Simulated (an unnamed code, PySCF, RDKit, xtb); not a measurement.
**C3H8ClPSi2: ranking a sample of isomers**

Which of a sample of isomers of C3H8ClPSi2 is the most stable in the gas at 298.15 K, and what are its properties? The sample is small against all isomers, and the most stable one of this formula need not be in it.

Plan: many cheap relaxations first (GFN2-xTB), then density-functional screening, relaxation at PBE0-D3(BJ)/def2-SVP, vibrations (at GFN2-xTB) and a final energy. The numbers are computed, not measured.

### 1 Possible bonding patterns

Isomers were taken from a list of plausible structures; this is a sample, not all of them. That gives 6 candidates.

| label | SMILES | spin |
| --- | --- | --- |
| c218 | CC#C[Si@@H](Cl)[P@@H][SiH3] | singlet |
| c237 | P[Si@H](Cl)[SiH2]C1C=C1 | singlet |
| c270 | C#C[SiH2][Si@H](P)CCl | singlet |
| c324 | C#CC[Si@@H](Cl)[P@H][SiH3] | singlet |
| c503 | C#C[Si@@H](CCl)[P@@H][SiH3] | singlet |
| c771 | C#CC[Si@]([SiH3])(P)Cl | singlet |

Candidates are built by distance geometry, with a force field where one applies, in up to four conformers (letters a to d).

### 2 Cheap relaxation of all starts

All 23 starts are relaxed the same way. One of them, c771b (taken from a list of plausible isomers, embedded by distance geometry and MMFF94), in full:

File start.xyz:

```xyz
15
c771b
C     -3.343607     1.140970    -1.686880
C     -2.225759     0.808196    -1.383105
C     -0.832383     0.338463    -1.106115
Cl     2.143393     0.852097    -0.179965
P      0.613227     3.185661    -2.123211
Si     0.310616     1.707344    -0.526018
Si    -0.521861     2.657348     1.412779
H     -4.303876     1.523323    -1.947456
H     -0.408709    -0.120235    -2.008477
H     -0.856441    -0.377051    -0.360989
H      0.413494     3.684064     1.918381
H     -0.734696     1.615950     2.458522
H     -1.842754     3.345868     1.140239
H      1.273374     4.196178    -1.325595
H     -0.678993     3.819689    -2.036268
```

The run is started by

```console
xtb start.xyz --gfn 2 --opt
```

Standard output, cut to the lines that bear on the results:

```text
* xtb version 6.7.1
[...]
          :  # basis functions                  60          :
[...]
          :  # electrons                        40          :
[...]
          :  Hamiltonian                  GFN2-xTB          :
[...]
          :  net charge                          0          :
          :  unpaired electrons                  0          :
[...]
   *** convergence criteria satisfied after 17 iterations ***
[...]
   *** GEOMETRY OPTIMIZATION CONVERGED AFTER 14 ITERATIONS ***
[...]
   *** convergence criteria satisfied after 3 iterations ***
[...]
         ::                     SUMMARY                     ::
         :::::::::::::::::::::::::::::::::::::::::::::::::::::
         :: total energy             -20.982756152793 Eh    ::
         :: gradient norm              0.000912916767 Eh/a0 ::
         :: HOMO-LUMO gap              3.881202679569 eV    ::
         ::.................................................::
         :: SCC energy               -21.249214467721 Eh    ::
         :: -> isotropic ES            0.033435737545 Eh    ::
         :: -> anisotropic ES         -0.001812691296 Eh    ::
         :: -> anisotropic XC          0.012052816568 Eh    ::
         :: -> dispersion             -0.014518551049 Eh    ::
         :: repulsion energy           0.266458314928 Eh    ::
         :: add. restraining           0.000000000000 Eh    ::
         :: total charge              -0.000000000000 e     ::
         :::::::::::::::::::::::::::::::::::::::::::::::::::::
[...]
        20        2.0000           -0.3753964             -10.2151 (HOMO)
        21                         -0.2327648              -6.3339 (LUMO)
[...]
          | TOTAL ENERGY              -20.982756152793 Eh   |
          | GRADIENT NORM               0.000912916767 Eh/α |
          | HOMO-LUMO GAP               3.881202679569 eV   |
           -------------------------------------------------
[...]
```

### 3 The minima found

23 of the 23 relaxations converged. 23 distinct structures remain, the lowest 22 here:

| label | start | SMILES after | spin | energy (kcal/mol) |
| --- | --- | --- | --- | --- |
| c218c | drawn | CC#C[Si@@H](Cl)[P@@H][SiH3] | singlet | 0.0 |
| c218a | drawn | CC#C[Si@@H](Cl)[P@@H][SiH3] | singlet | 1.0 |
| c218b | drawn | CC#C[Si@@H](Cl)[P@@H][SiH3] | singlet | 1.2 |
| c324b | drawn | C#CC[Si@@H](Cl)[P@H][SiH3] | singlet | 9.4 |
| c324a | drawn | C#CC[Si@@H](Cl)[P@H][SiH3] | singlet | 10.0 |
| c324c | drawn | C#CC[Si@@H](Cl)[P@H][SiH3] | singlet | 10.2 |
| c324d | drawn | C#CC[Si@@H](Cl)[P@H][SiH3] | singlet | 11.1 |
| c771b | drawn | C#CC[Si@]([SiH3])(P)Cl | singlet | 22.2 |
| c771c | drawn | C#CC[Si@]([SiH3])(P)Cl | singlet | 23.8 |
| c771d | drawn | C#CC[Si@]([SiH3])(P)Cl | singlet | 23.9 |
| c771a | drawn | C#CC[Si@]([SiH3])(P)Cl | singlet | 24.1 |
| c237d | drawn | P[Si@H](Cl)[SiH2]C1C=C1 | singlet | 42.9 |
| c237c | drawn | P[Si@H](Cl)[SiH2]C1C=C1 | singlet | 43.8 |
| c237b | drawn | P[Si@H](Cl)[SiH2]C1C=C1 | singlet | 44.0 |
| c237a | drawn | P[Si@H](Cl)[SiH2]C1C=C1 | singlet | 44.3 |
| c503b | drawn | C#C[Si@@H](CCl)[P@@H][SiH3] | singlet | 45.6 |
| c503d | drawn | C#C[Si@@H](CCl)[P@@H][SiH3] | singlet | 45.8 |
| c503a | drawn | C#C[Si@@H](CCl)[P@@H][SiH3] | singlet | 46.2 |
| c503c | drawn | C#C[Si@@H](CCl)[P@@H][SiH3] | singlet | 46.9 |
| c270a | drawn | C#C[SiH2][Si@H](P)CCl | singlet | 56.9 |
| c270d | drawn | C#C[SiH2][Si@H](P)CCl | singlet | 57.0 |
| c270b | drawn | C#C[SiH2][Si@H](P)CCl | singlet | 57.7 |

### 4 Single points on the low minima

A choice of the minima (the low ones first, few conformers of a pattern, up to a cap) and the lowest that fell apart get a single point at r2SCAN-D4/def2-SVP on the tight-binding geometry, and one at HF/STO-3G for comparison. The lowest singlets are also tried as triplets at the same geometry (label ending in t). Within 30 kcal/mol but not screened, among others: c218b, c324c, c324d, c771d, c771a. The first, c218c:

File input.yaml:

```yaml
crystal:
  periodic: [false, false, false]
  atoms:
    - {symbol: C, position_ang: [-1.540090, -2.422244, 0.332483]}
    - {symbol: C, position_ang: [-0.825414, -1.370922, -0.349857]}
    - {symbol: C, position_ang: [-0.230503, -0.500630, -0.936197]}
    - {symbol: Cl, position_ang: [-0.599630, 2.229801, -2.453693]}
    - {symbol: P, position_ang: [2.120146, 1.928313, -0.352408]}
    - {symbol: Si, position_ang: [0.717041, 0.864089, -1.741289]}
    - {symbol: Si, position_ang: [0.795879, 2.449961, 1.369882]}
    - {symbol: H, position_ang: [-1.628473, -2.185385, 1.392497]}
    - {symbol: H, position_ang: [-2.538590, -2.532184, -0.090725]}
    - {symbol: H, position_ang: [-1.003474, -3.364492, 0.224084]}
    - {symbol: H, position_ang: [1.492681, 0.324383, -2.859129]}
    - {symbol: H, position_ang: [2.627975, 0.767322, 0.195775]}
    - {symbol: H, position_ang: [-0.144977, 3.463429, 0.899205]}
    - {symbol: H, position_ang: [0.063211, 1.296826, 1.900239]}
    - {symbol: H, position_ang: [1.675637, 2.995533, 2.403880]}
basis:
  gaussian: {orbitals: def2-SVP}
hamiltonian: {xc: r2scan, dispersion: d4}
scf: {lower_state_search: "off"}
```

The run is started by

```console
dft run input.yaml --threads 4 --pin off --max-ram 7830MiB --events-out events.jsonl --progress --plain --runs-dir runs
```

Standard output, cut to the lines that bear on the results:

```text
Warning: RAYON_NUM_THREADS=4 ignored (pool sized by the plan → 4); use --threads N
Functional definition: r2SCAN
  name "r2SCAN"
[...]
1732 factors; their error is unknown
[...]
mean field -40789.32859406 eV, -1498.9801778317 hartree, gradient 4.7e-6 eV, S^2 0.000000; 0 other end points of the search recorded, 0 dependent functions left out
reference -40789.32860681 eV, -1498.9801783002 hartree; 43, 43 occupied and 111, 111 virtual orbitals, 1732 factors
Total energy: -40789.45380402 eV, -1498.9847792130 hartree
Checks for a lower state left out: stability, starts, cluster_reference, orbital_swaps, neighbouring_geometries, increment
```

Wall time 1.1 s (4 threads of Intel Xeon 6975P-C (Granite Rapids), shared host); peak memory 0.23 GiB.

Relative energies in kcal/mol, each column from its lowest structure that stays in one piece:

| label | SMILES | spin | GFN2-xTB | HF/STO-3G | r2SCAN-D4/def2-SVP |
| --- | --- | --- | --- | --- | --- |
| c218c | CC#C[Si@@H](Cl)[P@@H][SiH3] | singlet | 0.0 | 0.0 | 0.0 |
| c218a | CC#C[Si@@H](Cl)[P@@H][SiH3] | singlet | 1.0 | 0.3 | 0.3 |
| c324b | C#CC[Si@@H](Cl)[P@H][SiH3] | singlet | 9.4 | 11.7 | 10.2 |
| c324a | C#CC[Si@@H](Cl)[P@H][SiH3] | singlet | 10.0 | 13.3 | 11.5 |
| c771b | C#CC[Si@]([SiH3])(P)Cl | singlet | 22.2 | 12.7 | 15.4 |
| c771c | C#CC[Si@]([SiH3])(P)Cl | singlet | 23.8 | 12.9 | 16.2 |
| c218ct | CC#C[Si@@H](Cl)[P@@H][SiH3] | triplet | – | – | 110.3 |
| c324bt | C#CC[Si@@H](Cl)[P@H][SiH3] | triplet | – | – | 131.6 |

### 5 Refinement at PBE0-D3(BJ)/def2-SVP

3 candidates are relaxed at PBE0-D3(BJ)/def2-SVP (chosen among the lowest in one piece, one conformer a pattern). The first, c218c:

Changes to input.yaml since step 4:

```diff
@@ -19,4 +19,13 @@
 basis:
-  gaussian: {orbitals: def2-SVP}
-hamiltonian: {xc: r2scan, dispersion: d4}
-scf: {lower_state_search: "off"}
+  gaussian:
+    orbitals: def2-SVP
+scf:
+  lower_state_search: off
+relax:
+  f_tol: 0.006
+hamiltonian:
+  xc: pbe0
+  dispersion: d3bj
+magnetization:
+  spin_polarized: false
+  initial_magnetization: 0
```

The run is started by

```console
dft run input.yaml --threads 4 --pin off --max-ram 7830MiB --events-out events.jsonl --progress --plain --runs-dir runs
```

Standard output, cut to the lines that bear on the results:

```text
Warning: RAYON_NUM_THREADS=4 ignored (pool sized by the plan → 4); use --threads N
[...]
Functional definition: PBE0
  name "PBE0"
[...]
1629 factors; integrals over basis functions are off by at most 3.5e-4 eV
[...]
mean field -40775.98762248 eV, -1498.4899061690 hartree, gradient 4.0e-6 eV, S^2 0.000000; 0 other end points of the search recorded, 0 dependent functions left out
[...]
Atom 11 at     2.517828     0.581211     0.345073 Å, force     0.000058     0.000704    -0.001184 eV/Å
Atom 12 at     0.337688     3.929818     0.811947 Å, force    -0.000562     0.000859     0.000172 eV/Å
Atom 13 at    -0.437093     1.682834     1.373766 Å, force    -0.002197    -0.001385     0.000569 eV/Å
Atom 14 at     1.501034     2.627170     2.506742 Å, force     0.000800     0.000366     0.000732 eV/Å
Dipole moment:    -0.150368    -0.624692     0.332496 e Å
Checks for a lower state left out: stability, starts, cluster_reference, orbital_swaps, neighbouring_geometries, increment
```

It took 41 s on 4 threads of Intel Xeon 6975P-C (Granite Rapids), shared host; peak memory 0.44 GiB.

Energy change by step (eV): 0.0000, -0.1103, -0.1259, -0.1314, -0.1320, -0.1331, -0.1341, -0.1343, -0.1345, -0.1349, -0.1352, -0.1362, -0.1372, -0.1377, -0.1387, -0.1398, -0.1409, -0.1414, -0.1419, -0.1405, -0.1423, -0.1427, -0.1428, -0.1428, -0.1428, -0.1429, -0.1429.

After the run. Bond lengths: C1–C2 1.449 Å, C2–C3 1.220 Å, C3–Si6 1.816 Å, Cl4–Si6 2.078 Å, P5–Si6 2.254 Å, P5–Si7 2.270 Å, C1–H8 1.101 Å, C1–H9 1.101 Å, C1–H10 1.101 Å, Si6–H11 1.487 Å, P5–H12 1.430 Å, Si7–H13 1.490 Å, Si7–H14 1.493 Å, Si7–H15 1.494 Å. Some angles: C1–C2–C3 179.7°, C2–C3–Si6 178.0°, C3–Si6–Cl4 109.3°, C3–Si6–P5 112.9°, Cl4–Si6–P5 105.9°, Si6–P5–Si7 95.6°, C2–C1–H8 111.0°, C2–C1–H9 110.8°, C2–C1–H10 110.9°, C3–Si6–H11 110.0°.

### 6 Ranking at PBE0-D3(BJ)/def2-SVP

| label | spin | r2SCAN-D4/def2-SVP (kcal/mol) | PBE0-D3(BJ)/def2-SVP, relaxed (kcal/mol) | time |
| --- | --- | --- | --- | --- |
| c218c | singlet | 0.0 | 0.0 | 41 s |
| c324b | singlet | 10.2 | 9.0 | 24 s |
| c771b | singlet | 15.4 | 13.6 | 22 s |

c218c: Bond lengths: C1–C2 1.449 Å, C2–C3 1.220 Å, C3–Si6 1.816 Å, Cl4–Si6 2.078 Å, P5–Si6 2.254 Å, P5–Si7 2.270 Å, C1–H8 1.101 Å, C1–H9 1.101 Å, C1–H10 1.101 Å, Si6–H11 1.487 Å, P5–H12 1.430 Å, Si7–H13 1.490 Å, Si7–H14 1.493 Å, Si7–H15 1.494 Å. Some angles: C1–C2–C3 179.7°, C2–C3–Si6 178.0°, C3–Si6–Cl4 109.3°, C3–Si6–P5 112.9°, Cl4–Si6–P5 105.9°, Si6–P5–Si7 95.6°, C2–C1–H8 111.0°, C2–C1–H9 110.8°, C2–C1–H10 110.9°, C3–Si6–H11 110.0°.

c324b: Bond lengths: C1–C2 1.212 Å, C2–C3 1.449 Å, C3–Si6 1.894 Å, Cl4–Si6 2.081 Å, P5–Si6 2.251 Å, P5–Si7 2.266 Å, C1–H8 1.074 Å, C3–H9 1.103 Å, C3–H10 1.104 Å, Si6–H11 1.488 Å, P5–H12 1.430 Å, Si7–H13 1.492 Å, Si7–H14 1.492 Å, Si7–H15 1.494 Å. Some angles: C1–C2–C3 176.3°, C2–C3–Si6 109.7°, C3–Si6–Cl4 107.2°, C3–Si6–P5 109.3°, Cl4–Si6–P5 113.2°, Si6–P5–Si7 96.5°, C2–C1–H8 179.2°, C2–C3–H9 111.7°, C2–C3–H10 111.3°, Si6–C3–H9 108.6°.

c771b: Bond lengths: C1–C2 1.212 Å, C2–C3 1.449 Å, C3–Si6 1.899 Å, Cl4–Si6 2.087 Å, P5–Si6 2.260 Å, Si6–Si7 2.341 Å, C1–H8 1.074 Å, C3–H9 1.103 Å, C3–H10 1.103 Å, Si7–H11 1.495 Å, Si7–H12 1.496 Å, Si7–H13 1.494 Å, P5–H14 1.429 Å, P5–H15 1.430 Å. Some angles: C1–C2–C3 175.9°, C2–C3–Si6 108.6°, C3–Si6–Cl4 107.3°, C3–Si6–P5 108.0°, C3–Si6–Si7 111.4°, Cl4–Si6–P5 107.2°, Cl4–Si6–Si7 107.7°, P5–Si6–Si7 114.9°, C2–C1–H8 178.5°, C2–C3–H9 111.7°.

### 7 Vibrations and thermal terms

The lowest few in one piece go on as finalists. In this search the thermal terms come from GFN2-xTB at its own nearest minimum. The first, c218c:

File start.xyz:

```xyz
15
c218c
C     -1.442354    -2.512603     0.362650
C     -0.758878    -1.426816    -0.311088
C     -0.189074    -0.511709    -0.882011
Cl    -0.659910     2.369020    -2.141217
P      2.239779     1.805880    -0.339820
Si     0.692789     0.860559    -1.679283
Si     0.761669     2.558143     1.210293
H     -1.503105    -2.327787     1.446357
H     -2.467898    -2.626580    -0.021644
H     -0.913599    -3.465854     0.207747
H      1.302545     0.400516    -2.954765
H      2.517828     0.581211     0.345073
H      0.337688     3.929818     0.811947
H     -0.437093     1.682834     1.373766
H      1.501034     2.627170     2.506742
```

The run is started by

```console
xtb start.xyz --gfn 2 --ohess tight
```

Standard output, cut to the lines that bear on the results:

```text
[...]
         ::                     SUMMARY                     ::
         :::::::::::::::::::::::::::::::::::::::::::::::::::::
         :: total energy             -21.018060474860 Eh    ::
         :: gradient norm              0.000290666652 Eh/a0 ::
         :: HOMO-LUMO gap              3.914899683272 eV    ::
         ::.................................................::
         :: SCC energy               -21.285577248649 Eh    ::
         :: -> isotropic ES            0.038401732099 Eh    ::
         :: -> anisotropic ES         -0.003503837229 Eh    ::
         :: -> anisotropic XC          0.009801812507 Eh    ::
         :: -> dispersion             -0.013520665463 Eh    ::
         :: repulsion energy           0.267516773790 Eh    ::
         :: add. restraining           0.000000000000 Eh    ::
         :: total charge               0.000000000000 e     ::
         :::::::::::::::::::::::::::::::::::::::::::::::::::::
[...]
          | TOTAL ENERGY              -21.018060474884 Eh   |
          | TOTAL ENTHALPY            -20.914479097740 Eh   |
          | TOTAL FREE ENERGY         -20.968078412372 Eh   |
          | GRADIENT NORM               0.000290614733 Eh/α |
[...]
```

### 8 Thermal terms of the finalists

As xtb prints them, at 298.15 K, with its own treatment of low modes:

| label | SMILES | spin | lowest mode (cm⁻¹) | zero-point (kcal/mol) | G − E (kcal/mol) |
| --- | --- | --- | --- | --- | --- |
| c218c | CC#C[Si@@H](Cl)[P@@H][SiH3] | singlet | 11 | 56.5 | 31.4 |
| c324b | C#CC[Si@@H](Cl)[P@H][SiH3] | singlet | 30 | 56.1 | 31.9 |
| c771b | C#CC[Si@]([SiH3])(P)Cl | singlet | 14 | 55.7 | 30.6 |

### 9 Last filter: a higher level

Single points at CCSD(T)/def2-SVP + MP2/def2-TZVPP - MP2/def2-SVP on the refined geometries decide the order.

c218c, CCSD(T)/def2-SVP:

File input.yaml:

```yaml
crystal:
  periodic: [false, false, false]
  atoms:
    - {symbol: C, position_ang: [-1.442354, -2.512603, 0.362650]}
    - {symbol: C, position_ang: [-0.758878, -1.426816, -0.311088]}
    - {symbol: C, position_ang: [-0.189074, -0.511709, -0.882011]}
    - {symbol: Cl, position_ang: [-0.659910, 2.369020, -2.141217]}
    - {symbol: P, position_ang: [2.239779, 1.805880, -0.339820]}
    - {symbol: Si, position_ang: [0.692789, 0.860559, -1.679283]}
    - {symbol: Si, position_ang: [0.761669, 2.558143, 1.210293]}
    - {symbol: H, position_ang: [-1.503105, -2.327787, 1.446357]}
    - {symbol: H, position_ang: [-2.467898, -2.626580, -0.021644]}
    - {symbol: H, position_ang: [-0.913599, -3.465854, 0.207747]}
    - {symbol: H, position_ang: [1.302545, 0.400516, -2.954765]}
    - {symbol: H, position_ang: [2.517828, 0.581211, 0.345073]}
    - {symbol: H, position_ang: [0.337688, 3.929818, 0.811947]}
    - {symbol: H, position_ang: [-0.437093, 1.682834, 1.373766]}
    - {symbol: H, position_ang: [1.501034, 2.627170, 2.506742]}
basis:
  gaussian: {orbitals: def2-SVP}
correlation: {method: ccsd_t, frozen_orbitals: {C: 1, H: 0, Cl: 5, Si: 5, P: 5}}
```

The run is started by

```console
dft run input.yaml --threads 4 --pin off --max-ram 7830MiB --events-out events.jsonl --progress --plain --runs-dir runs
```

Standard output, cut to the lines that bear on the results:

```text
Warning: RAYON_NUM_THREADS=4 ignored (pool sized by the plan → 4); use --threads N
Functional definition: HF
  name "HF"
[...]
1505 factors; integrals over basis functions are off by at most 1.0e-3 eV
[...]
mean field -40704.63034977 eV, -1495.8675747645 hartree, gradient 1.8e-6 eV, S^2 0.000000; 0 other end points of the search recorded, 0 dependent functions left out
23 core orbitals not correlated: weight in the atoms' cores, before any rotation towards them, 1.000 or more for the frozen orbitals, at most 0.000 for the correlated occupied ones
reference -40704.63034977 eV, -1495.8675747645 hartree; 20, 20 occupied and 111, 111 virtual orbitals, 1505 factors
second order -22.78106724 eV of doubles, -0.00000000 eV of singles
cycle   1  -24.11544515 eV  change    -1.3e0 eV  update   1.2e-1
[...]
cycle   9  -25.03018028 eV  change    6.1e-6 eV  update   1.8e-5
perturbative correction -0.88136177 eV, -0.0323894475 hartree
Total energy: -40730.54189181 eV, -1496.8198063713 hartree
```

Run time: 8.1 s. Hardware: 4 threads of Intel Xeon 6975P-C (Granite Rapids), shared host; peak memory 1.3 GiB.

### 10 c218c at MP2/def2-TZVPP

File input.yaml:

```yaml
crystal:
  periodic: [false, false, false]
  atoms:
    - symbol: C
      position_ang: [-1.442354, -2.512603, 0.362650]
    - symbol: C
      position_ang: [-0.758878, -1.426816, -0.311088]
    - symbol: C
      position_ang: [-0.189074, -0.511709, -0.882011]
    - symbol: Cl
      position_ang: [-0.659910, 2.369020, -2.141217]
    - symbol: P
      position_ang: [2.239779, 1.805880, -0.339820]
    - symbol: Si
      position_ang: [0.692789, 0.860559, -1.679283]
    - symbol: Si
      position_ang: [0.761669, 2.558143, 1.210293]
    - symbol: H
      position_ang: [-1.503105, -2.327787, 1.446357]
    - symbol: H
      position_ang: [-2.467898, -2.626580, -0.021644]
    - symbol: H
      position_ang: [-0.913599, -3.465854, 0.207747]
    - symbol: H
      position_ang: [1.302545, 0.400516, -2.954765]
    - symbol: H
      position_ang: [2.517828, 0.581211, 0.345073]
    - symbol: H
      position_ang: [0.337688, 3.929818, 0.811947]
    - symbol: H
      position_ang: [-0.437093, 1.682834, 1.373766]
    - symbol: H
      position_ang: [1.501034, 2.627170, 2.506742]
basis:
  gaussian: {orbitals: def2-TZVPP}
correlation: {method: mp2, frozen_orbitals: {C: 1, H: 0, Cl: 5, Si: 5, P: 5}}
```

The run is started by

```console
dft run input.yaml --threads 4 --pin off --max-ram 7830MiB --events-out events.jsonl --progress --plain --runs-dir runs
```

Standard output, cut to the lines that bear on the results:

```text
Warning: RAYON_NUM_THREADS=4 ignored (pool sized by the plan → 4); use --threads N
Functional definition: HF
  name "HF"
[...]
2170 factors; integrals over basis functions are off by at most 1.1e-3 eV
[...]
mean field -40721.30040213 eV, -1496.4801878894 hartree, gradient 2.8e-6 eV, S^2 0.000000; 0 other end points of the search recorded, 0 dependent functions left out
23 core orbitals not correlated: weight in the atoms' cores, before any rotation towards them, 1.000 or more for the frozen orbitals, at most 0.000 for the correlated occupied ones
reference -40721.30040213 eV, -1496.4801878894 hartree; 20, 20 occupied and 330, 330 virtual orbitals, 2170 factors
second order -28.91673111 eV of doubles, -0.00000000 eV of singles
Total energy: -40750.21713324 eV, -1497.5428581574 hartree
```

It took 6.9 s on 4 threads of Intel Xeon 6975P-C (Granite Rapids), shared host; peak memory 1.4 GiB.

[end of part 1 of 2]
